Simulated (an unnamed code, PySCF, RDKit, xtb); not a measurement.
# Isomers of C2H10AlClOSi, a sample narrowed down, part 2 of 4

Which of a sample of isomers of C2H10AlClOSi is the most stable in the gas at 298.15 K, and what are its properties? The sample is small against all isomers, and the most stable one of this formula need not be in it.

xtb, the unnamed code and PySCF; isolated molecules. Earlier steps stand in the parts before.

## 5. Refinement at PBE0-D4/def2-SVP

4 candidates are relaxed at PBE0-D4/def2-SVP (chosen among the lowest in one piece). The first, c257b:

Contents of input.yaml:

```yaml
crystal:
  periodic: [false, false, false]
  atoms:
    - {symbol: C, position_ang: [0.489624, 1.446187, 2.189180]}
    - {symbol: C, position_ang: [-1.113450, -1.668583, 2.121060]}
    - {symbol: Al, position_ang: [-0.406529, -0.036869, 1.193405]}
    - {symbol: Cl, position_ang: [-1.387007, 0.451948, -0.565685]}
    - {symbol: O, position_ang: [1.196891, -0.915448, 0.294107]}
    - {symbol: Si, position_ang: [2.840417, -1.163393, 0.332484]}
    - {symbol: H, position_ang: [-0.240593, 2.138462, 2.619978]}
    - {symbol: H, position_ang: [1.089648, 1.085662, 3.028332]}
    - {symbol: H, position_ang: [1.152010, 2.061163, 1.570675]}
    - {symbol: H, position_ang: [-0.430638, -2.061913, 2.878543]}
    - {symbol: H, position_ang: [-2.042901, -1.440407, 2.651277]}
    - {symbol: H, position_ang: [-1.355729, -2.505145, 1.455584]}
    - {symbol: H, position_ang: [0.713648, -1.296637, -0.444658]}
    - {symbol: H, position_ang: [3.251140, -0.465791, 1.537208]}
    - {symbol: H, position_ang: [3.374180, -0.602162, -0.907029]}
    - {symbol: H, position_ang: [3.026443, -2.613316, 0.388517]}
basis:
  gaussian: {orbitals: def2-SVP}
hamiltonian: {xc: pbe0, dispersion: d4}
scf: {lower_state_search: off}
relax: {f_tol: 0.006}
```

On the command line:

```console
dft run input.yaml --threads 2 --pin off --max-ram 6090MiB --events-out events.jsonl --progress --plain --runs-dir runs
```

Standard output:

```text
Warning: RAYON_NUM_THREADS=2 ignored (pool sized by the plan → 2); use --threads N
The last accepted step is kept in runs//last_step.txt (removed where the run ends without a failure and the disk answers)
Functional definition: PBE0
  name "PBE0"
  parameter a = 0.25
  parameter kappa = 0.804
  parameter beta = 0.06672455060314922
  exchange = (1 - a)*pbe_x(kappa = kappa, mu = beta*pi^2/3) + a*exact_x
  correlation = pbe_c(beta = beta)
these checks for a lower state are left out or cut short: stability, starts, cluster_reference, orbital_swaps, neighbouring_geometries, increment
1517 factors; integrals over basis functions are off by at most 6.4e-4 eV
mean field evaluation 1: about -31246.6552 eV, gradient 7.1e1 eV
mean field evaluation 2: about -31241.7295 eV, gradient 8.3e1 eV
mean field evaluation 4: about -31257.8564 eV, gradient 3.3e0 eV
mean field evaluation 8: about -31257.8935 eV, gradient 1.1e-1 eV
mean field evaluation 16: about -31257.8935 eV, gradient 1.6e-5 eV
mean field -31257.89353975 eV, -1148.7064002246 hartree, gradient 2.2e-6 eV, S^2 0.000000; 0 other end points of the search recorded, 0 dependent functions left out
the calculation of the forces begins
reference -31257.89357349 eV, -1148.7064014647 hartree; 37, 37 occupied and 109, 109 virtual orbitals, 1517 factors
relax step   1: F+E_penalty+E_count = -31258.22519226 eV  Δ(F+E_penalty+E_count) = +0.000e0 eV  max|allowed force component| = 1.969e0 eV/Å  Δτ_max = 0.0000 Å  (15 SCF iters, accepted)
these checks for a lower state are left out or cut short: stability, starts, cluster_reference, orbital_swaps, neighbouring_geometries, increment
1517 factors; integrals over basis functions are off by at most 6.9e-4 eV
mean field -31258.10922822 eV, -1148.7143266295 hartree, gradient 2.1e-6 eV, S^2 0.000000; 0 other end points of the search recorded, 0 dependent functions left out
the calculation of the forces begins
reference -31258.10926210 eV, -1148.7143278747 hartree; 37, 37 occupied and 109, 109 virtual orbitals, 1517 factors
relax step   2: F+E_penalty+E_count = -31258.43985231 eV  Δ(F+E_penalty+E_count) = -2.147e-1 eV  max|allowed force component| = 9.070e-1 eV/Å  Δτ_max = 0.1092 Å  (18 SCF iters, accepted)
these checks for a lower state are left out or cut short: stability, starts, cluster_reference, orbital_swaps, neighbouring_geometries, increment
1517 factors; integrals over basis functions are off by at most 7.1e-4 eV
mean field evaluation 32: about -31258.1513 eV, gradient 1.9e-6 eV
mean field -31258.15125085 eV, -1148.7158709328 hartree, gradient 1.9e-6 eV, S^2 0.000000; 0 other end points of the search recorded, 0 dependent functions left out
the calculation of the forces begins
reference -31258.15128475 eV, -1148.7158721785 hartree; 37, 37 occupied and 109, 109 virtual orbitals, 1517 factors
relax step   3: F+E_penalty+E_count = -31258.48341094 eV  Δ(F+E_penalty+E_count) = -4.356e-2 eV  max|allowed force component| = 8.164e-1 eV/Å  Δτ_max = 0.1942 Å  (18 SCF iters, accepted)
[... from here on, the SCF cycles and remarks between the steps are left out ...]
relax step   4: F+E_penalty+E_count = -31258.50081555 eV  Δ(F+E_penalty+E_count) = -1.740e-2 eV  max|allowed force component| = 8.821e-1 eV/Å  Δτ_max = 0.1586 Å  (19 SCF iters, accepted)
relax step   5: F+E_penalty+E_count = -31258.51451866 eV  Δ(F+E_penalty+E_count) = -1.370e-2 eV  max|allowed force component| = 4.740e-1 eV/Å  Δτ_max = 0.0763 Å  (18 SCF iters, accepted)
relax step   6: F+E_penalty+E_count = -31258.50989663 eV  Δ(F+E_penalty+E_count) = +4.622e-3 eV  max|allowed force component| = 3.981e-1 eV/Å  Δτ_max = 0.1216 Å  (18 SCF iters, rejected (line search))
relax step   7: F+E_penalty+E_count = -31258.52094476 eV  Δ(F+E_penalty+E_count) = -6.426e-3 eV  max|allowed force component| = 3.528e-2 eV/Å  Δτ_max = 0.0598 Å  (18 SCF iters, accepted)
relax step   8: F+E_penalty+E_count = -31258.52296000 eV  Δ(F+E_penalty+E_count) = -2.015e-3 eV  max|allowed force component| = 1.286e-1 eV/Å  Δτ_max = 0.0762 Å  (18 SCF iters, accepted)
relax step   9: F+E_penalty+E_count = -31258.52487276 eV  Δ(F+E_penalty+E_count) = -1.913e-3 eV  max|allowed force component| = 1.919e-1 eV/Å  Δτ_max = 0.1369 Å  (18 SCF iters, accepted)
relax step  10: F+E_penalty+E_count = -31258.52682659 eV  Δ(F+E_penalty+E_count) = -1.954e-3 eV  max|allowed force component| = 1.045e-1 eV/Å  Δτ_max = 0.0482 Å  (18 SCF iters, accepted)
relax step  11: F+E_penalty+E_count = -31258.53003565 eV  Δ(F+E_penalty+E_count) = -3.209e-3 eV  max|allowed force component| = 9.260e-2 eV/Å  Δτ_max = 0.1054 Å  (18 SCF iters, accepted)
relax step  12: F+E_penalty+E_count = -31258.53195489 eV  Δ(F+E_penalty+E_count) = -1.919e-3 eV  max|allowed force component| = 1.570e-1 eV/Å  Δτ_max = 0.1423 Å  (18 SCF iters, accepted)
relax step  13: F+E_penalty+E_count = -31258.53340796 eV  Δ(F+E_penalty+E_count) = -1.453e-3 eV  max|allowed force component| = 1.084e-1 eV/Å  Δτ_max = 0.0246 Å  (13 SCF iters, accepted)
relax step  14: F+E_penalty+E_count = -31258.53535814 eV  Δ(F+E_penalty+E_count) = -1.950e-3 eV  max|allowed force component| = 3.025e-2 eV/Å  Δτ_max = 0.0698 Å  (18 SCF iters, accepted)
relax step  15: F+E_penalty+E_count = -31258.53638723 eV  Δ(F+E_penalty+E_count) = -1.029e-3 eV  max|allowed force component| = 4.304e-2 eV/Å  Δτ_max = 0.1024 Å  (18 SCF iters, accepted)
relax step  16: F+E_penalty+E_count = -31258.53678436 eV  Δ(F+E_penalty+E_count) = -3.971e-4 eV  max|allowed force component| = 5.987e-2 eV/Å  Δτ_max = 0.0716 Å  (18 SCF iters, accepted)
relax step  17: F+E_penalty+E_count = -31258.53713931 eV  Δ(F+E_penalty+E_count) = -3.550e-4 eV  max|allowed force component| = 3.829e-2 eV/Å  Δτ_max = 0.0298 Å  (13 SCF iters, accepted)
relax step  18: F+E_penalty+E_count = -31258.53741943 eV  Δ(F+E_penalty+E_count) = -2.801e-4 eV  max|allowed force component| = 1.198e-2 eV/Å  Δτ_max = 0.0348 Å  (13 SCF iters, accepted)
relax step  19: F+E_penalty+E_count = -31258.53765908 eV  Δ(F+E_penalty+E_count) = -2.396e-4 eV  max|allowed force component| = 7.865e-3 eV/Å  Δτ_max = 0.0533 Å  (18 SCF iters, accepted)
relax step  20: F+E_penalty+E_count = -31258.53470831 eV  Δ(F+E_penalty+E_count) = +2.951e-3 eV  max|allowed force component| = 1.704e-1 eV/Å  Δτ_max = 0.1960 Å  (17 SCF iters, rejected (line search))
relax step  21: F+E_penalty+E_count = -31258.53758485 eV  Δ(F+E_penalty+E_count) = +7.423e-5 eV  max|allowed force component| = 1.683e-2 eV/Å  Δτ_max = 0.0019 Å  (13 SCF iters, rejected (line search))
relax step  22: F+E_penalty+E_count = -31258.53767520 eV  Δ(F+E_penalty+E_count) = -1.613e-5 eV  max|allowed force component| = 4.629e-3 eV/Å  Δτ_max = 0.0009 Å  (12 SCF iters, accepted)
relax step  23: F+E_penalty+E_count = -31258.53803876 eV  Δ(F+E_penalty+E_count) = -3.636e-4 eV  max|allowed force component| = 1.716e-2 eV/Å  Δτ_max = 0.0650 Å  (18 SCF iters, accepted)
relax step  24: F+E_penalty+E_count = -31258.53732623 eV  Δ(F+E_penalty+E_count) = +7.125e-4 eV  max|allowed force component| = 1.187e-1 eV/Å  Δτ_max = 0.1409 Å  (18 SCF iters, rejected (line search))
relax step  25: F+E_penalty+E_count = -31258.53850202 eV  Δ(F+E_penalty+E_count) = -4.633e-4 eV  max|allowed force component| = 4.029e-2 eV/Å  Δτ_max = 0.0687 Å  (18 SCF iters, accepted)
relax step  26: F+E_penalty+E_count = -31258.53894361 eV  Δ(F+E_penalty+E_count) = -4.416e-4 eV  max|allowed force component| = 7.330e-2 eV/Å  Δτ_max = 0.0728 Å  (18 SCF iters, accepted)
relax step  27: F+E_penalty+E_count = -31258.53937932 eV  Δ(F+E_penalty+E_count) = -4.357e-4 eV  max|allowed force component| = 8.545e-2 eV/Å  Δτ_max = 0.0517 Å  (18 SCF iters, accepted)
relax step  28: F+E_penalty+E_count = -31258.53988119 eV  Δ(F+E_penalty+E_count) = -5.019e-4 eV  max|allowed force component| = 1.316e-1 eV/Å  Δτ_max = 0.0807 Å  (18 SCF iters, accepted)
relax step  29: F+E_penalty+E_count = -31258.54038662 eV  Δ(F+E_penalty+E_count) = -5.054e-4 eV  max|allowed force component| = 1.032e-1 eV/Å  Δτ_max = 0.0326 Å  (19 SCF iters, accepted)
relax step  30: F+E_penalty+E_count = -31258.54089618 eV  Δ(F+E_penalty+E_count) = -5.096e-4 eV  max|allowed force component| = 7.433e-2 eV/Å  Δτ_max = 0.0274 Å  (19 SCF iters, accepted)
relax step  31: F+E_penalty+E_count = -31258.54117258 eV  Δ(F+E_penalty+E_count) = -2.764e-4 eV  max|allowed force component| = 3.865e-2 eV/Å  Δτ_max = 0.0418 Å  (18 SCF iters, accepted)
relax step  32: F+E_penalty+E_count = -31258.54125390 eV  Δ(F+E_penalty+E_count) = -8.133e-5 eV  max|allowed force component| = 6.247e-3 eV/Å  Δτ_max = 0.0149 Å  (13 SCF iters, accepted)
these checks for a lower state are left out or cut short: stability, starts, cluster_reference, orbital_swaps, neighbouring_geometries, increment
1517 factors; integrals over basis functions are off by at most 6.7e-4 eV
mean field -31258.20221749 eV, -1148.7177439222 hartree, gradient 2.6e-6 eV, S^2 0.000000; 0 other end points of the search recorded, 0 dependent functions left out
the calculation of the forces begins
reference -31258.20225090 eV, -1148.7177451499 hartree; 37, 37 occupied and 109, 109 virtual orbitals, 1517 factors
relax step  33: F+E_penalty+E_count = -31258.54126366 eV  Δ(F+E_penalty+E_count) = -9.754e-6 eV  max|allowed force component| = 4.709e-3 eV/Å  Δτ_max = 0.0039 Å  (12 SCF iters, accepted)
Total energy: -31258.54129707 eV, -1148.7302048669 hartree
Atom 0 at     0.581183     1.355008     1.981408 Å, force    -0.000188     0.000563    -0.000309 eV/Å
Atom 1 at    -1.153688    -1.592287     2.332143 Å, force     0.000723    -0.000480     0.000128 eV/Å
Atom 2 at    -0.363252    -0.188640     1.226266 Å, force     0.000093     0.000652    -0.000092 eV/Å
Atom 3 at    -1.411258     0.205155    -0.651517 Å, force    -0.002614     0.000699    -0.000636 eV/Å
Atom 4 at     1.077359    -1.090018     0.170109 Å, force     0.000250    -0.001180     0.004709 eV/Å
Atom 5 at     2.772948    -1.149990     0.413962 Å, force     0.002486    -0.002235    -0.001573 eV/Å
Atom 6 at    -0.122402     2.019414     2.511784 Å, force    -0.000013     0.000126     0.000168 eV/Å
Atom 7 at     1.347743     1.066095     2.722140 Å, force    -0.000434    -0.000184    -0.000250 eV/Å
Atom 8 at     1.073469     1.970273     1.209710 Å, force    -0.000259    -0.000198     0.000457 eV/Å
Atom 9 at    -0.448518    -1.968657     3.093162 Å, force    -0.000501     0.000620    -0.000341 eV/Å
Atom 10 at    -2.036721    -1.216989     2.876805 Å, force    -0.000781     0.000220     0.000313 eV/Å
Atom 11 at    -1.488788    -2.453124     1.730886 Å, force    -0.000335    -0.000161    -0.000175 eV/Å
Atom 12 at     0.718506    -1.013149    -0.732899 Å, force     0.001767     0.000484    -0.001608 eV/Å
Atom 13 at     2.926822    -1.355515     1.873969 Å, force     0.000367     0.001134    -0.000593 eV/Å
Atom 14 at     3.387090     0.124662    -0.042603 Å, force    -0.000427    -0.000675     0.000871 eV/Å
Atom 15 at     3.296662    -2.298480    -0.372347 Å, force    -0.000135     0.000614    -0.001069 eV/Å
Dipole moment:     0.934240    -0.345968    -0.080924 e Å
Checks for a lower state left out: stability, starts, cluster_reference, orbital_swaps, neighbouring_geometries, increment
```

It took 93 s on 2 threads of Intel Xeon 6975P-C (Granite Rapids), shared host; peak memory 0.4 GiB.

Energy change by step (eV): 0.0000, -0.2147, -0.2582, -0.2756, -0.2893, -0.2847, -0.2958, -0.2978, -0.2997, -0.3016, -0.3048, -0.3068, -0.3082, -0.3102, -0.3112, -0.3116, -0.3119, -0.3122, -0.3125, -0.3095, -0.3124, -0.3125, -0.3128, -0.3121, -0.3133, -0.3138, -0.3142, -0.3147, -0.3152, -0.3157.

After the run. Bond lengths: C1–Al3 1.961 Å, C2–Al3 1.954 Å, Al3–Cl4 2.186 Å, Al3–O5 2.001 Å, O5–Si6 1.714 Å, C1–H7 1.104 Å, C1–H8 1.104 Å, C1–H9 1.103 Å, C2–H10 1.104 Å, C2–H11 1.103 Å, C2–H12 1.102 Å, O5–H13 0.975 Å, Si6–H14 1.482 Å, Si6–H15 1.487 Å, Si6–H16 1.487 Å. Some angles: C1–Al3–C2 122.8°, C1–Al3–Cl4 114.8°, C1–Al3–O5 102.2°, C2–Al3–Cl4 114.9°, C2–Al3–O5 105.4°, Cl4–Al3–O5 88.4°, Al3–O5–Si6 130.8°, Al3–C1–H7 110.6°, Al3–C1–H8 112.7°, Al3–C1–H9 112.6°.

## 6. The relaxed candidates

| label | spin | r2SCAN-D4/def2-SVP (kcal/mol) | PBE0-D4/def2-SVP, relaxed (kcal/mol) | time |
| --- | --- | --- | --- | --- |
| c031b | singlet | 5.0 | 0.0 | 3.4 min |
| c031c | singlet | 0.0 | 0.3 | 64 s |
| c257c | singlet | 5.8 | 3.8 | 2.1 min |
| c257b | singlet | 4.4 | 4.2 | 93 s |

c031b: Bond lengths: C2–Al3 1.955 Å, Al3–Cl4 2.171 Å, Al3–O5 1.973 Å, C1–Si6 1.851 Å, O5–Si6 1.743 Å, C1–H7 1.100 Å, C1–H8 1.100 Å, C1–H9 1.101 Å, Si6–H10 1.485 Å, Si6–H11 1.493 Å, O5–H12 0.967 Å, Al3–H13 1.597 Å, C2–H14 1.103 Å, C2–H15 1.103 Å, C2–H16 1.103 Å. Some angles: C2–Al3–Cl4 114.0°, C2–Al3–O5 106.0°, Cl4–Al3–O5 96.2°, Al3–O5–Si6 127.8°, C1–Si6–O5 107.4°, C2–Al3–H13 122.4°, Cl4–Al3–H13 115.0°, O5–Al3–H13 97.0°, Al3–C2–H14 110.7°, Al3–C2–H15 112.2°.

c031c: Bond lengths: C2–Al3 1.960 Å, Al3–Cl4 2.172 Å, Al3–O5 1.972 Å, C1–Si6 1.850 Å, O5–Si6 1.744 Å, C1–H7 1.102 Å, C1–H8 1.100 Å, C1–H9 1.100 Å, Si6–H10 1.485 Å, Si6–H11 1.493 Å, O5–H12 0.966 Å, Al3–H13 1.592 Å, C2–H14 1.104 Å, C2–H15 1.103 Å, C2–H16 1.103 Å. Some angles: C2–Al3–Cl4 115.9°, C2–Al3–O5 100.2°, Cl4–Al3–O5 96.0°, Al3–O5–Si6 127.5°, C1–Si6–O5 107.4°, C2–Al3–H13 122.5°, Cl4–Al3–H13 112.6°, O5–Al3–H13 103.8°, Al3–C2–H14 112.9°, Al3–C2–H15 112.5°.

c257c: Bond lengths: C1–Al3 1.958 Å, C2–Al3 1.958 Å, Al3–Cl4 2.184 Å, Al3–O5 1.981 Å, O5–Si6 1.739 Å, C1–H7 1.104 Å, C1–H8 1.103 Å, C1–H9 1.103 Å, C2–H10 1.103 Å, C2–H11 1.103 Å, C2–H12 1.104 Å, O5–H13 0.965 Å, Si6–H14 1.494 Å, Si6–H15 1.479 Å, Si6–H16 1.479 Å. Some angles: C1–Al3–C2 122.5°, C1–Al3–Cl4 114.5°, C1–Al3–O5 103.8°, C2–Al3–Cl4 114.6°, C2–Al3–O5 103.7°, Cl4–Al3–O5 90.6°, Al3–O5–Si6 126.2°, Al3–C1–H7 112.6°, Al3–C1–H8 112.2°, Al3–C1–H9 110.9°.

c257b: Bond lengths: C1–Al3 1.961 Å, C2–Al3 1.954 Å, Al3–Cl4 2.186 Å, Al3–O5 2.001 Å, O5–Si6 1.714 Å, C1–H7 1.104 Å, C1–H8 1.104 Å, C1–H9 1.103 Å, C2–H10 1.104 Å, C2–H11 1.103 Å, C2–H12 1.102 Å, O5–H13 0.975 Å, Si6–H14 1.482 Å, Si6–H15 1.487 Å, Si6–H16 1.487 Å. Some angles: C1–Al3–C2 122.8°, C1–Al3–Cl4 114.8°, C1–Al3–O5 102.2°, C2–Al3–Cl4 114.9°, C2–Al3–O5 105.4°, Cl4–Al3–O5 88.4°, Al3–O5–Si6 130.8°, Al3–C1–H7 110.6°, Al3–C1–H8 112.7°, Al3–C1–H9 112.6°.

## 7. Harmonic analysis of the finalists

The lowest few go on as finalists. In this search the thermal terms come from GFN2-xTB at its own nearest minimum. The first, c257b:

Contents of start.xyz:

```xyz
16
c257b
C      0.581183     1.355008     1.981408
C     -1.153688    -1.592287     2.332143
Al    -0.363252    -0.188640     1.226266
Cl    -1.411258     0.205155    -0.651517
O      1.077359    -1.090018     0.170109
Si     2.772948    -1.149990     0.413962
H     -0.122402     2.019414     2.511784
H      1.347743     1.066095     2.722140
H      1.073469     1.970273     1.209710
H     -0.448518    -1.968657     3.093162
H     -2.036721    -1.216989     2.876805
H     -1.488788    -2.453124     1.730886
H      0.718506    -1.013149    -0.732899
H      2.926822    -1.355515     1.873969
H      3.387090     0.124662    -0.042603
H      3.296662    -2.298480    -0.372347
```

On the command line:

```console
xtb start.xyz --gfn 2 --ohess tight
```

Standard output, shortened:

```text
[...]
         ::                     SUMMARY                     ::
         :::::::::::::::::::::::::::::::::::::::::::::::::::::
         :: total energy             -20.918943812017 Eh    ::
         :: gradient norm              0.000288240869 Eh/a0 ::
         :: HOMO-LUMO gap              3.315371020830 eV    ::
         ::.................................................::
         :: SCC energy               -21.100384119276 Eh    ::
         :: -> isotropic ES            0.076003563794 Eh    ::
         :: -> anisotropic ES          0.007056257743 Eh    ::
         :: -> anisotropic XC         -0.000683503461 Eh    ::
         :: -> dispersion             -0.010554950915 Eh    ::
         :: repulsion energy           0.181440307259 Eh    ::
         :: add. restraining           0.000000000000 Eh    ::
         :: total charge               0.000000000000 e     ::
         :::::::::::::::::::::::::::::::::::::::::::::::::::::
[...]
          | TOTAL ENERGY              -20.918943812121 Eh   |
          | TOTAL ENTHALPY            -20.797017839661 Eh   |
          | TOTAL FREE ENERGY         -20.851291166701 Eh   |
          | GRADIENT NORM               0.000288578838 Eh/α |
[...]
```

[end of part 2 of 4]
